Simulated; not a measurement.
A first try at a rigid scan of one bond length of BBrH6NP, SMILES N[B@@H-]([PH3+])Br, using the DFT code, driven from Python.

Typed at the interpreter:
```pycon
>>> import dft as az
>>> import numpy as np
>>> geometry_ang = [
...     ("N", (-1.4765, 0.5905, 0.3981)),
...     ("B", (-0.5886, -0.3663, -0.4102)),
...     ("P", (1.2465, -0.0178, -0.0666)),
...     ("Br", (-1.0125, -2.2666, 0.0921)),
...     ("H", (-1.251, 1.5666, 0.1002)),
...     ("H", (-1.2133, 0.5074, 1.4063)),
...     ("H", (-0.8027, -0.219, -1.5733)),
...     ("H", (1.5169, -0.2277, 1.2989)),
...     ("H", (1.5408, 1.3168, -0.4039)),
...     ("H", (4.61506, -1.99936, -1.90348)),
... ]
>>> mol = az.Crystal.molecule()
>>> for symbol, xyz in geometry_ang:
...     mol = mol.atom(symbol, xyz)
...
>>> symbols = [site.symbol for site in mol.cartesian_sites]
>>> start = np.array([site.position_ang for site in mol.cartesian_sites])
>>> axis = (start[4] - start[0]) / np.linalg.norm(start[4] - start[0])
>>> moving = [4]
>>> lengths, energies = [0.92, 0.962, 1.003, 1.045, 1.087, 1.129, 1.171, 1.233], []
>>> for length in lengths:
...     xyz = start.copy()
...     xyz[moving] += (length - np.linalg.norm(start[4] - start[0])) * axis
...     point = az.Crystal.molecule()
...     for symbol, xyz in zip(symbols, xyz):
...         point = point.atom(symbol, xyz.tolist())
...     setup = point.calculation()
...     setup = setup.basis(gaussian="def2-SVP")
...     setup = setup.functional("PBE")
...     r = setup.run().report
...     energies.append(r["free_energy_ev"])
...     print(f"r = {length:6.3f} A  E = {energies[-1]:.5f} eV  <S^2> = {abs(r['mean_field']['state']['spin_squared']):.3f}")
...
r =  0.920 A  E = -81564.08161 eV  <S^2> = 0.000
r =  0.962 A  E = -81564.29596 eV  <S^2> = 0.000
r =  1.003 A  E = -81564.39647 eV  <S^2> = 0.000
r =  1.045 A  E = -81564.41376 eV  <S^2> = 0.000
r =  1.087 A  E = -81564.36478 eV  <S^2> = 0.000
r =  1.129 A  E = -81564.26575 eV  <S^2> = 0.000
r =  1.171 A  E = -81564.12941 eV  <S^2> = 0.000
r =  1.233 A  E = -81563.88067 eV  <S^2> = 0.000
>>> fit = np.polynomial.Polynomial.fit(lengths, np.array(energies) - min(energies), 4).convert()
>>> roots = [r.real for r in fit.deriv().roots() if abs(r.imag) < 1e-9 and fit.deriv(2)(r.real) > 0]
>>> r_e = min(roots, key=lambda r: abs(r - lengths[int(np.argmin(energies))]))
>>> print(f"minimum of the fit at {r_e:.4f} A, force constant {fit.deriv(2)(r_e):.2f} eV/A^2")
minimum of the fit at 1.0333 A, force constant 40.67 eV/A^2
```

No error stopped it. What is wrong with the input all the same?

The fault: one atom is pulled far from the rest. Mended:

```diff
--- before
+++ after
@@
     ("H", (1.5408, 1.3168, -0.4039)),
-    ("H", (4.61506, -1.99936, -1.90348)),
+    ("H", (2.0405, -0.884, -0.8416)),
 ]
```

Typed at the interpreter:
```pycon
[earlier lines as before]
>>> geometry_ang = [
...     ("N", (-1.4765, 0.5905, 0.3981)),
...     ("B", (-0.5886, -0.3663, -0.4102)),
...     ("P", (1.2465, -0.0178, -0.0666)),
...     ("Br", (-1.0125, -2.2666, 0.0921)),
...     ("H", (-1.251, 1.5666, 0.1002)),
...     ("H", (-1.2133, 0.5074, 1.4063)),
...     ("H", (-0.8027, -0.219, -1.5733)),
...     ("H", (1.5169, -0.2277, 1.2989)),
...     ("H", (1.5408, 1.3168, -0.4039)),
...     ("H", (2.0405, -0.884, -0.8416)),
... ]
>>> mol = az.Crystal.molecule()
>>> for symbol, xyz in geometry_ang:
...     mol = mol.atom(symbol, xyz)
...
>>> symbols = [site.symbol for site in mol.cartesian_sites]
>>> start = np.array([site.position_ang for site in mol.cartesian_sites])
>>> axis = (start[4] - start[0]) / np.linalg.norm(start[4] - start[0])
>>> moving = [4]
>>> lengths, energies = [0.92, 0.962, 1.003, 1.045, 1.087, 1.129, 1.171, 1.233], []
>>> for length in lengths:
...     xyz = start.copy()
...     xyz[moving] += (length - np.linalg.norm(start[4] - start[0])) * axis
...     point = az.Crystal.molecule()
...     for symbol, xyz in zip(symbols, xyz):
...         point = point.atom(symbol, xyz.tolist())
...     setup = point.calculation()
...     setup = setup.basis(gaussian="def2-SVP")
...     setup = setup.functional("PBE")
...     r = setup.run().report
...     energies.append(r["free_energy_ev"])
...     print(f"r = {length:6.3f} A  E = {energies[-1]:.5f} eV  <S^2> = {abs(r['mean_field']['state']['spin_squared']):.3f}")
...
r =  0.920 A  E = -81568.44824 eV  <S^2> = 0.000
r =  0.962 A  E = -81568.65792 eV  <S^2> = 0.000
r =  1.003 A  E = -81568.75448 eV  <S^2> = 0.000
r =  1.045 A  E = -81568.76838 eV  <S^2> = 0.000
r =  1.087 A  E = -81568.71667 eV  <S^2> = 0.000
r =  1.129 A  E = -81568.61558 eV  <S^2> = 0.000
r =  1.171 A  E = -81568.47784 eV  <S^2> = 0.000
r =  1.233 A  E = -81568.22818 eV  <S^2> = 0.000
>>> fit = np.polynomial.Polynomial.fit(lengths, np.array(energies) - min(energies), 4).convert()
>>> roots = [r.real for r in fit.deriv().roots() if abs(r.imag) < 1e-9 and fit.deriv(2)(r.real) > 0]
>>> r_e = min(roots, key=lambda r: abs(r - lengths[int(np.argmin(energies))]))
>>> print(f"minimum of the fit at {r_e:.4f} A, force constant {fit.deriv(2)(r_e):.2f} eV/A^2")
minimum of the fit at 1.0314 A, force constant 40.81 eV/A^2
```

Total energies depend on the basis set; only differences at equal settings carry meaning. The rest of the molecule is held rigid at a force-field or estimated start geometry, and the basis set is modest; single-reference methods fail as a bond breaks. The orbitals are restricted, so S² is zero by construction. Finished in 24 s on 1 thread of Arm Neoverse V2, with other jobs on the host, peak memory 0.22 GiB.

(Lines on the test bed's own set-up are left out of the output.)
